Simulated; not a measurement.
# InW: one candidate structure

Where does InW go from the start given, zinc blende type (F-43m, No. 216)?

Computed with an electronic-structure code (DFT PBE, scalar-relativistic, plane waves, PAW, unless a step's input says otherwise).

1 further run of the same task is left out (it didn't finish).

### Step 1. Starting point

The structure is cubic, space group F-43m (No. 216). Conventional cell: a = 5.644 Å, b = 5.644 Å, c = 5.644 Å, α = 90.00°, β = 90.00°, γ = 90.00°. In (site symmetry -43m) is surrounded by 4 W at 2.44 Å. W (site symmetry -43m) is surrounded by 4 In at 2.44 Å.

As a file:

```xyz
2
Lattice="0.0000 2.8219 2.8219 2.8219 0.0000 2.8219 2.8219 2.8219 0.0000" Properties=species:S:1:pos:R:3 pbc="T T T"
In    0.0000    0.0000    0.0000
W     4.2328    4.2328    4.2328
```

### Step 2. A first look at the start

input.yaml reads:

```yaml
crystal:
  lattice:
    - [0.0, 2.8218705958, 2.8218705958]
    - [2.8218705958, 0.0, 2.8218705958]
    - [2.8218705958, 2.8218705958, 0.0]
  atoms:
    - { symbol: In, position: [0.0, 0.0, 0.0] }
    - { symbol: W, position: [0.75, 0.75, 0.75] }
basis:
  ecutwfc: 420
kpoints:
  mp_grid: { grid: [6, 6, 6] }
hamiltonian:
  xc: pbe
scf:
  occupations: { method: gaussian, width: 0.1 }
  lower_state_search: "off"
output:
  forces: true
  stress: true
  eigenvalues: true
```

Command:

```console
$ dft run input.yaml --threads 1 --pin off --max-ram 2560MiB --backend cpu --events-out ev --progress --plain --runs-dir out
```

The log of the run, cut to the lines that bear on the results:

```text
[...]
SCF converged after 6 iterations
Free energy (F): -15976.074432 eV
[...]
E sigma→0 (E₀):  -15976.070482 eV
Entropy (-TS):   -0.007900 eV (-3.950 meV/atom)
Fermi energy:    13.112028 eV
[...]
--- Forces (eV/Å), atoms counted from 1 ---
  atom   1  In    -0.00000000    -0.00000000     0.00000000
  atom   2  W      0.00000000    -0.00000000    -0.00000000
[...]
--- Stress (GPa, compression-positive) ---
       32.331986      -0.000000      -0.000000
        0.000000      32.331986       0.000000
       -0.000000       0.000000      32.331986
  P = ⅓ Tr σ = 32.3320 GPa (323.320 kbar)
--- Band table (eV; the first three rows and the last of 16) ---
  k-point 0: bands = ["-60.8114", "-25.1821", "-25.1821", "-25.1821", "-1.4521", "-1.4521", "-1.4521", "-1.4120", "-1.4120", "4.1835", "11.0731", "11.0731", "11.0731", "13.3123", "13.3123", "20.6322", "22.1206", "22.1206"]
[...]
```

Wall time 2.8 s (1 thread of Intel Xeon Platinum 8259CL at 2.50GHz (Skylake/Cascade Lake), shared host); peak memory 0.37 GiB.

Read-out: pressure 32.3 GPa, largest force 0.00 eV/Å, gap on this mesh none (metal). With stress or forces this large, a rough relaxation on a coarse mesh goes ahead of the careful one.

### Step 3. Rough relaxation on the coarse mesh

Changes to input.yaml since step 2:

```diff
@@ -21 +21,6 @@
   eigenvalues: true
+relax:
+  adjacent_minimum: "off"
+  f_tol: 0.04
+  max_steps: 70
+  cell: { stress_tol: 0.4 }
```

Command:

```console
$ dft run input.yaml --threads 1 --pin off --max-ram 2560MiB --backend cpu --events-out ev --progress --plain --runs-dir out
```

The log of the run:

```text
Warning: RAYON_NUM_THREADS=1 ignored (pool sized by the plan → 1); use --threads N
Engine: dft, x86_64-unknown-linux-gnu
Pseudopotentials: kind: paw
Pseudopotential: In, paw, valence charge 13, recommended cutoff 420 eV (normal), In.paw
Pseudopotential: W, paw, valence charge 14, recommended cutoff 420 eV (normal), W.paw
Functional definition: PBE
  parameter kappa = 0.804
  parameter beta = 0.06672455060314922
  exchange = pbe_x(kappa = kappa, mu = beta*pi^2/3)
  correlation = pbe_c(beta = beta)
Crystal: 2 atoms, lattice volume = 44.941 Å³
Basis set: ecut = 420 eV, 893 PW (Γ), exchange–correlation on 54×54×54 points (8 copies of the dense FFT grid, shifted against one another)
Bands: 18, of which v1, the nominal top of the filled ones, is band 14 counted from 1 (13 counted from 0)
Symmetry: 24 space group operations
Space group: F-43m (ITA 216), of the structure as read, at distance tolerance 3.6e-5 Å
k-points: 16 of 216 (time reversal used)
Non-local potential: In, projectors of the file, l = 0: 2, l = 1: 2, l = 2: 2, l = 3: 2
Non-local potential: W, projectors of the file, l = 0: 3, l = 1: 2, l = 2: 2, l = 3: 1
PAW form: soft (Blöchl's): semilocal exchange-correlation on the pseudo side does not see the compensation charge
PAW one-centre angular grid: In, 590 points (default); XC on 64 Gauss nodes
PAW one-centre angular grid: W, 590 points (default); XC on 64 Gauss nodes
Initial density: superposition of atomic densities (neutral atoms: chi_scale 0, normalization atom), corrected by the library's trained network
Initial wavefunctions: pseudopotential atomic-orbital guess
Functional: x = pbe(κ = 0.804, μ = 0.2195149727645171), c = pbe(β = 0.06672455060314922)
SCF iter   1: F=—  HF=-15976.074580 eV  |F-HF|=—  |Δ(HF+E_count)|=         —  Δρ=4.00e-3  dr2=6.85e-3  ethr=1.77e-3  ⟨swp⟩=6.1  Hψ=1535  notcnv=0
preconditioner: auto → none  [insulator: Δε(μ)=0.204 eV  Ē_g=11.765 eV  σ=0.100 eV  W_gap=0.85  n_scr=14 (ndim 8)  ℏωp=24.1 eV  f_vac=0.000  D(μ)=1.54/eV (n_scr^D=14)  ε∞_Penn≈5.2]
SCF iter   2: F=—  HF=-15976.074177 eV  |F-HF|=—  |Δ(HF+E_count)|=   4.03e-4  Δρ=1.67e-3  dr2=7.34e-4  ethr=2.54e-5  ⟨swp⟩=1.1  Hψ=429  notcnv=0
SCF iter   3: F=—  HF=-15976.074418 eV  |F-HF|=—  |Δ(HF+E_count)|=   2.41e-4  Δρ=3.01e-4  dr2=1.68e-5  ethr=2.72e-6  ⟨swp⟩=2.0  Hψ=351  notcnv=0
SCF iter   4: F=—  HF=-15976.074432 eV  |F-HF|=—  |Δ(HF+E_count)|=   1.42e-5  Δρ=7.97e-5  dr2=2.37e-6  ethr=6.24e-8  ⟨swp⟩=2.0  Hψ=437  notcnv=0
iter 5 did not close the SCF: its close was put off for the readings that it lacked (scf_convergence_deferred on its scf_iter line)
SCF iter   5: F=-15976.074432 eV  HF=-15976.074432 eV  |F-HF|=1.49e-8  |Δ(HF+E_count)|=   4.05e-7  Δρ=1.39e-5  dr2=8.42e-8  ethr=8.77e-9  ⟨swp⟩=2.0  Hψ=408  notcnv=0
SCF iter   6: F=-15976.074432 eV  HF=-15976.074432 eV  |F-HF|=4.55e-10  |Δ(HF+E_count)|=   5.02e-8  Δρ=1.63e-6  dr2=9.16e-10  ethr=3.12e-10  ⟨swp⟩=3.3  Hψ=1081  notcnv=0
SCF 1 converged in 6 iterations: F = -15976.074432 eV  dr2 = 9.16e-10
relax step   1: F+E_penalty+E_count = -15976.07443172 eV  Δ(F+E_penalty+E_count) = +0.000e0 eV  max|allowed force component| = 1.989e-16 eV/Å  Δτ_max = 0.0000 Å  P = +32.332 GPa  Ω = 44.941 Å³  (6 SCF iters, dr2 threshold 1.00e-7 eV, accepted)
Crystal: 2 atoms, lattice volume = 51.839 Å³
Basis set: ecut = 420 eV, 965 PW (Γ), exchange–correlation on 54×54×54 points (8 copies of the dense FFT grid, shifted against one another)
Initial density: handed on by an earlier stage of this run
Initial wavefunctions: those handed on with the density
iter 1 solved again at ethr=1.96e-4 eV; its pass at ethr=3.10e-3 eV (dr2=5.29e-2 eV) is discarded
SCF iter   1: F=—  HF=-15976.972947 eV  |F-HF|=—  |Δ(HF+E_count)|=         —  Δρ=7.73e-3  dr2=5.22e-2  ethr=1.96e-4  ⟨swp⟩=1.0  Hψ=1930  notcnv=0
preconditioner: auto → Kerker (q_TF=auto, 2.447 Å⁻¹)  [metal: Δε(μ)=0.070 eV  Ē_g=11.178 eV  σ=0.100 eV  W_gap=0.38  n_scr=14 (ndim 8)  ℏωp=22.5 eV  f_vac=0.002  D(μ)=3.48/eV (n_scr^D=26)]
SCF iter   2: F=—  HF=-15976.962427 eV  |F-HF|=—  |Δ(HF+E_count)|=   1.05e-2  Δρ=2.96e-3  dr2=5.85e-3  ethr=1.93e-4  ⟨swp⟩=2.2  Hψ=352  notcnv=0
SCF iter   3: F=—  HF=-15976.961119 eV  |F-HF|=—  |Δ(HF+E_count)|=   1.31e-3  Δρ=1.10e-3  dr2=5.96e-4  ethr=2.17e-5  ⟨swp⟩=2.6  Hψ=436  notcnv=0
SCF iter   4: F=—  HF=-15976.961105 eV  |F-HF|=—  |Δ(HF+E_count)|=   1.36e-5  Δρ=2.28e-4  dr2=3.19e-5  ethr=2.21e-6  ⟨swp⟩=2.9  Hψ=503  notcnv=0
SCF iter   5: F=—  HF=-15976.961125 eV  |F-HF|=—  |Δ(HF+E_count)|=   1.96e-5  Δρ=7.24e-5  dr2=4.01e-6  ethr=1.18e-7  ⟨swp⟩=2.0  Hψ=331  notcnv=0
SCF iter   6: F=—  HF=-15976.961127 eV  |F-HF|=—  |Δ(HF+E_count)|=   1.91e-6  Δρ=2.54e-5  dr2=4.55e-7  ethr=1.48e-8  ⟨swp⟩=2.6  Hψ=420  notcnv=0
SCF iter   7: F=-15976.961127 eV  HF=-15976.961126 eV  |F-HF|=9.08e-9  |Δ(HF+E_count)|=   9.37e-9  Δρ=7.97e-6  dr2=2.93e-8  ethr=7.41e-10  ⟨swp⟩=5.7  Hψ=1178  notcnv=0
SCF 2 converged in 7 iterations: F = -15976.961127 eV  dr2 = 2.93e-8
relax step   2: F+E_penalty+E_count = -15976.96112650 eV  Δ(F+E_penalty+E_count) = -8.867e-1 eV  max|allowed force component| = 1.480e-16 eV/Å  Δτ_max = 0.0000 Å  P = +11.389 GPa  Ω = 51.839 Å³  energy of the carried Pulay correction = -2.435e-3 eV  (7 SCF iters, dr2 threshold 2.00e-7 eV, accepted)
Crystal: 2 atoms, lattice volume = 56.547 Å³
Basis set: ecut = 420 eV, 1067 PW (Γ), exchange–correlation on 54×54×54 points (8 copies of the dense FFT grid, shifted against one another)
iter 1 solved again at ethr=2.27e-5 eV; its pass at ethr=3.10e-3 eV (dr2=6.14e-3 eV) is discarded
SCF iter   1: F=—  HF=-15977.169053 eV  |F-HF|=—  |Δ(HF+E_count)|=         —  Δρ=3.10e-3  dr2=6.52e-3  ethr=2.27e-5  ⟨swp⟩=2.6  Hψ=1891  notcnv=0
preconditioner: auto → Kerker (q_TF=auto, 2.412 Å⁻¹)  [metal: Δε(μ)=0.037 eV  Ē_g=10.671 eV  σ=0.100 eV  W_gap=0.21  n_scr=14 (ndim 8)  ℏωp=21.5 eV  f_vac=0.005  D(μ)=4.15/eV (n_scr^D=58)]
SCF iter   2: F=—  HF=-15977.168010 eV  |F-HF|=—  |Δ(HF+E_count)|=   1.04e-3  Δρ=1.43e-3  dr2=9.66e-4  ethr=2.27e-5  ⟨swp⟩=2.2  Hψ=427  notcnv=0
SCF iter   3: F=—  HF=-15977.167884 eV  |F-HF|=—  |Δ(HF+E_count)|=   1.27e-4  Δρ=4.78e-4  dr2=1.10e-4  ethr=3.58e-6  ⟨swp⟩=2.2  Hψ=434  notcnv=0
SCF iter   4: F=—  HF=-15977.167902 eV  |F-HF|=—  |Δ(HF+E_count)|=   1.83e-5  Δρ=1.14e-4  dr2=8.58e-6  ethr=4.07e-7  ⟨swp⟩=2.7  Hψ=446  notcnv=0
SCF iter   5: F=—  HF=-15977.167908 eV  |F-HF|=—  |Δ(HF+E_count)|=   5.93e-6  Δρ=3.53e-5  dr2=1.55e-6  ethr=3.18e-8  ⟨swp⟩=2.0  Hψ=332  notcnv=0
SCF iter   6: F=-15977.167909 eV  HF=-15977.167909 eV  |F-HF|=1.85e-8  |Δ(HF+E_count)|=   8.72e-7  Δρ=1.65e-5  dr2=1.57e-7  ethr=7.41e-10  ⟨swp⟩=3.1  Hψ=1082  notcnv=0
SCF 3 converged in 6 iterations: F = -15977.167909 eV  dr2 = 1.57e-7
relax step   3: F+E_penalty+E_count = -15977.16790875 eV  Δ(F+E_penalty+E_count) = -2.068e-1 eV  max|allowed force component| = 1.862e-16 eV/Å  Δτ_max = 0.0000 Å  P = +3.368 GPa  Ω = 56.547 Å³  energy of the carried Pulay correction = -3.908e-3 eV  (6 SCF iters, dr2 threshold 2.00e-7 eV, accepted)
Crystal: 2 atoms, lattice volume = 58.787 Å³
Basis set: ecut = 420 eV, 1139 PW (Γ), exchange–correlation on 54×54×54 points (8 copies of the dense FFT grid, shifted against one another)
iter 1 solved again at ethr=1.83e-6 eV; its pass at ethr=3.10e-3 eV (dr2=4.94e-4 eV) is discarded
SCF iter   1: F=—  HF=-15977.194338 eV  |F-HF|=—  |Δ(HF+E_count)|=         —  Δρ=1.10e-3  dr2=5.52e-4  ethr=1.83e-6  ⟨swp⟩=1.6  Hψ=1840  notcnv=0
preconditioner: auto → Kerker (q_TF=auto, 2.396 Å⁻¹)  [metal: Δε(μ)=0.051 eV  Ē_g=10.469 eV  σ=0.100 eV  W_gap=0.28  n_scr=14 (ndim 8)  ℏωp=21.1 eV  f_vac=0.005  D(μ)=4.44/eV (n_scr^D=58)]
SCF iter   2: F=—  HF=-15977.194292 eV  |F-HF|=—  |Δ(HF+E_count)|=   4.64e-5  Δρ=5.79e-4  dr2=1.28e-4  ethr=1.83e-6  ⟨swp⟩=2.1  Hψ=441  notcnv=0
SCF iter   3: F=—  HF=-15977.194298 eV  |F-HF|=—  |Δ(HF+E_count)|=   6.54e-6  Δρ=1.39e-4  dr2=1.12e-5  ethr=4.75e-7  ⟨swp⟩=2.9  Hψ=463  notcnv=0
SCF iter   4: F=—  HF=-15977.194303 eV  |F-HF|=—  |Δ(HF+E_count)|=   4.42e-6  Δρ=4.58e-5  dr2=1.62e-6  ethr=4.15e-8  ⟨swp⟩=2.1  Hψ=370  notcnv=0
SCF iter   5: F=—  HF=-15977.194304 eV  |F-HF|=—  |Δ(HF+E_count)|=   1.05e-6  Δρ=1.50e-5  dr2=3.00e-7  ethr=6.00e-9  ⟨swp⟩=2.0  Hψ=331  notcnv=0
SCF iter   6: F=-15977.194304 eV  HF=-15977.194304 eV  |F-HF|=5.07e-9  |Δ(HF+E_count)|=   1.59e-7  Δρ=7.19e-6  dr2=3.56e-8  ethr=7.41e-10  ⟨swp⟩=4.2  Hψ=891  notcnv=0
SCF 4 converged in 6 iterations: F = -15977.194304 eV  dr2 = 3.56e-8
relax step   4: F+E_penalty+E_count = -15977.19430398 eV  Δ(F+E_penalty+E_count) = -2.640e-2 eV  max|allowed force component| = 2.105e-16 eV/Å  Δτ_max = 0.0000 Å  P = +0.591 GPa  Ω = 58.787 Å³  energy of the carried Pulay correction = -4.563e-3 eV  (6 SCF iters, dr2 threshold 2.00e-7 eV, accepted)
Crystal: 2 atoms, lattice volume = 59.327 Å³
Basis set: ecut = 420 eV, 1211 PW (Γ), exchange–correlation on 54×54×54 points (8 copies of the dense FFT grid, shifted against one another)
iter 1 solved again at ethr=2.77e-7 eV; its pass at ethr=3.10e-3 eV (dr2=7.47e-5 eV) is discarded
SCF iter   1: F=—  HF=-15977.195126 eV  |F-HF|=—  |Δ(HF+E_count)|=         —  Δρ=2.42e-4  dr2=2.21e-5  ethr=2.77e-7  ⟨swp⟩=3.5  Hψ=1741  notcnv=0
preconditioner: auto → Kerker (q_TF=auto, 2.393 Å⁻¹)  [metal: Δε(μ)=0.053 eV  Ē_g=10.418 eV  σ=0.100 eV  W_gap=0.29  n_scr=14 (ndim 8)  ℏωp=21.0 eV  f_vac=0.004  D(μ)=4.51/eV (n_scr^D=58)]
SCF iter   2: F=—  HF=-15977.195130 eV  |F-HF|=—  |Δ(HF+E_count)|=   4.55e-6  Δρ=1.33e-4  dr2=6.45e-6  ethr=8.17e-8  ⟨swp⟩=1.5  Hψ=343  notcnv=0
SCF iter   3: F=—  HF=-15977.195131 eV  |F-HF|=—  |Δ(HF+E_count)|=   6.26e-7  Δρ=2.43e-5  dr2=3.62e-7  ethr=2.39e-8  ⟨swp⟩=2.2  Hψ=425  notcnv=0
SCF iter   4: F=-15977.195131 eV  HF=-15977.195131 eV  |F-HF|=2.57e-8  |Δ(HF+E_count)|=   2.14e-7  Δρ=9.42e-6  dr2=8.49e-8  ethr=7.41e-10  ⟨swp⟩=5.2  Hψ=1045  notcnv=0
SCF 5 converged in 4 iterations: F = -15977.195131 eV  dr2 = 8.49e-8
relax step   5: F+E_penalty+E_count = -15977.19513124 eV  Δ(F+E_penalty+E_count) = -8.273e-4 eV  max|allowed force component| = 1.874e-16 eV/Å  Δτ_max = 0.0000 Å  P = -0.005 GPa  Ω = 59.327 Å³  energy of the carried Pulay correction = -4.717e-3 eV  (4 SCF iters, dr2 threshold 2.00e-7 eV, accepted)
Basis set: ecut = 420 eV, 1211 PW (Γ), exchange–correlation on 60×60×60 points (8 copies of the dense FFT grid, shifted against one another)
Initial wavefunctions: pseudopotential atomic-orbital guess (no wavefunctions were taken with the density)
iter 1 solved again at ethr=3.28e-8 eV; its pass at ethr=3.10e-3 eV (dr2=8.86e-6 eV) is discarded
SCF iter   1: F=—  HF=-15977.200028 eV  |F-HF|=—  |Δ(HF+E_count)|=         —  Δρ=2.74e-4  dr2=2.44e-6  ethr=3.28e-8  ⟨swp⟩=3.5  Hψ=2266  notcnv=0
preconditioner: auto → Kerker (q_TF=auto, 2.393 Å⁻¹)  [metal: Δε(μ)=0.053 eV  Ē_g=10.414 eV  σ=0.100 eV  W_gap=0.29  n_scr=14 (ndim 8)  ℏωp=21.0 eV  f_vac=0.005  D(μ)=4.51/eV (n_scr^D=58)]
SCF iter   2: F=—  HF=-15977.200230 eV  |F-HF|=—  |Δ(HF+E_count)|=   2.02e-4  Δρ=1.41e-4  dr2=6.97e-7  ethr=9.02e-9  ⟨swp⟩=2.0  Hψ=361  notcnv=0
SCF iter   3: F=—  HF=-15977.200300 eV  |F-HF|=—  |Δ(HF+E_count)|=   7.04e-5  Δρ=7.48e-6  dr2=2.19e-8  ethr=2.58e-9  ⟨swp⟩=3.0  Hψ=541  notcnv=0
SCF iter   4: F=—  HF=-15977.200300 eV  |F-HF|=—  |Δ(HF+E_count)|=   3.87e-8  Δρ=2.79e-6  dr2=4.62e-9  ethr=8.11e-11  ⟨swp⟩=2.0  Hψ=361  notcnv=0
SCF iter   5: F=-15977.200300 eV  HF=-15977.200300 eV  |F-HF|=7.71e-10  |Δ(HF+E_count)|=   1.52e-8  Δρ=1.03e-6  dr2=1.17e-9  ethr=4.74e-12  ⟨swp⟩=4.8  Hψ=983  notcnv=0
SCF 6 converged in 5 iterations: F = -15977.200300 eV  dr2 = 1.17e-9
relax step   6: F+E_penalty+E_count = -15977.20030006 eV  Δ(F+E_penalty+E_count) = -5.169e-3 eV  max|allowed force component| = 1.920e-16 eV/Å  Δτ_max = 0.0000 Å  P = +0.118 GPa  Ω = 59.327 Å³  stress off target by 1.18e-1 GPa  SCF on the basis re-selected at this cell (its energy is not comparable with the rows above)  (5 SCF iters)
basis re-selected at this cell: Δ(F+E_penalty+E_count) = -5.169e-3 eV, ΔP = +0.123 GPa vs the last step (what re-selecting the basis moved, of the pressure what is left beyond the Pulay correction that the steps carried, after the strain that the cell walked since its last selection, with what the two solves' SCF thresholds leave and, on support functions, any second-order correction that the steps lacked; it is no measure of the basis error at this ecutwfc). The dense FFT grid was sized anew with the basis: this SCF ran on 30×30×30 points, the steps before it on 27×27×27, so part of this shift can come from that change (see relax.cell in the input reference). This SCF's stress stands 1.18e-1 GPa from its target on what of the cell is left free (relax.cell.stress_tol is 4.00e-1 GPa) and its largest allowed force component is 1.92e-16 eV/Å (relax.f_tol is 4.00e-2 eV/Å): within both
SCF converged after 5 iterations
Free energy (F): -15977.200300 eV
Harris-Foulkes:  -15977.200300 eV  (|F-HF|=7.71e-10)
Internal energy: -15977.177745 eV  (E = F + TS)
E sigma→0 (E₀):  -15977.189022 eV
Entropy (-TS):   -0.022556 eV (-11.278 meV/atom)
Fermi energy:    8.889041 eV
--- Per-component energies (eV) ---
  E_band       = -296.687394
  E_kinetic    = 687.748240
  E_local      = -2515.010050  (includes V_loc(G=0)·N_el)
  E_nonlocal   = 370.372120
  E_hartree    = 959.344620
  E_xc         = -478.031940
  E_vxc        = -332.473249  (∫ρ·V_xc dr)
  E_paw        = -12716.021354  (= ΣΔE_a)
  E_vpaw       = -426.013942  (= ΣTr[D̂ρ^β])
  E_aug_tail   = -0.000027  (compensation charges beyond the density's cutoff)
  E_ewald      = -2285.579353
  E_smearing   = -0.022556  (= −TS)
  E_closure    = 0.000000  (closes the sum)
  Σ components = -15977.200300   (vs F -15977.200300, Δ=0.00e0)
--- Forces (eV/Å), atoms counted from 1 ---
  atom   1  In     0.00000000     0.00000000     0.00000000
  atom   2  W     -0.00000000    -0.00000000    -0.00000000
  max |Σ_I F_I| component: 1.90e-16 eV/Å
--- Stress (GPa, compression-positive) ---
        0.118020      -0.000000      -0.000000
       -0.000000       0.118020      -0.000000
       -0.000000      -0.000000       0.118020
  P = ⅓ Tr σ = 0.1180 GPa (1.180 kbar)
--- Band table (eV; the first three rows and the last of 16) ---
  k-point 0: bands = ["-65.1983", "-29.4405", "-29.4405", "-29.4405", "-4.9375", "-4.9375", "-4.9375", "-4.8765", "-4.8765", "1.4287", "7.4409", "7.4409", "7.4409", "9.0493", "9.0493", "14.9532", "16.5462", "16.5462"]
  k-point 1: bands = ["-65.1983", "-29.4422", "-29.4407", "-29.4407", "-4.9475", "-4.9398", "-4.9398", "-4.8713", "-4.8713", "1.7623", "7.1661", "7.5520", "7.5520", "8.9975", "8.9975", "13.4104", "15.4483", "15.5504"]
  k-point 2: bands = ["-65.1982", "-29.4455", "-29.4410", "-29.4410", "-4.9684", "-4.9403", "-4.9403", "-4.8648", "-4.8648", "2.6152", "6.6506", "7.6938", "7.6938", "9.0768", "9.0768", "10.5670", "14.2554", "14.2554"]
  k-point 15: bands = ["-65.1981", "-29.4465", "-29.4435", "-29.4422", "-4.9853", "-4.9514", "-4.9411", "-4.8692", "-4.8437", "4.0836", "6.2138", "7.6099", "8.3585", "9.2343", "9.2489", "9.2719", "10.5554", "11.5063"]
--- Relaxed structure (5 steps of the walk, 5 accepted, 1 SCFs on fresh bases) ---
  F+E_penalty+E_count = -15977.20030006 eV   max|allowed force component| = 1.920e-16 eV/Å   (the final SCF, on the basis selected at the relaxed cell)
  cell:  # Å, volume = 59.3274 Å³
    - [1.6837156085079034e-32, 3.0955790092933424, 3.0955790092933424]
    - [3.0955790092933424, 5.9855364315128526e-33, 3.0955790092933424]
    - [3.0955790092933424, 3.0955790092933424, 2.2913917224846987e-33]
  atoms:
    - { symbol: In, position: [-1.68350285205349e-33, 1.2683146486754332e-33, 5.516884346256369e-34] }
    - { symbol: W, position: [0.75, 0.75, 0.75] }
```

Wall time 17 s (1 thread of Intel Xeon Platinum 8259CL at 2.50GHz (Skylake/Cascade Lake), shared host); peak memory 0.4 GiB.

The steps of the relaxation:

```csv
step,E - E(step 1) (eV/cell),largest force component (eV/Å),pressure (GPa),volume (Å³)
1,0.0000,0.0000,32.33,44.94
2,-0.8867,0.0000,11.39,51.84
3,-1.0935,0.0000,3.37,56.55
4,-1.1199,0.0000,0.59,58.79
5,-1.1207,0.0000,-0.01,59.33
6,-1.1259,0.0000,0.12,59.33
```

Step 1 is the start. Step 6 repeats the geometry before it on a plane-wave basis chosen anew for that cell, so its energy need not be comparable with the rows above.

Lengths and angles in the start's conventional setting:

|  | before | after | change |
| --- | --- | --- | --- |
| a (Å) | 5.644 | 6.191 | +9.7 % |
| b (Å) | 5.644 | 6.191 | +9.7 % |
| c (Å) | 5.644 | 6.191 | +9.7 % |
| volume (Å³/atom) | 22.47 | 29.66 | +32.0 % |
| shortest distance (Å) | 2.444 | 2.681 | +9.7 % |
| space group (0.01 Å) | F-43m | F-43m | same |

Forces and stress were held to the start's 24 operations: a distortion of lower symmetry was not tested.

[end of part 1 of 2]
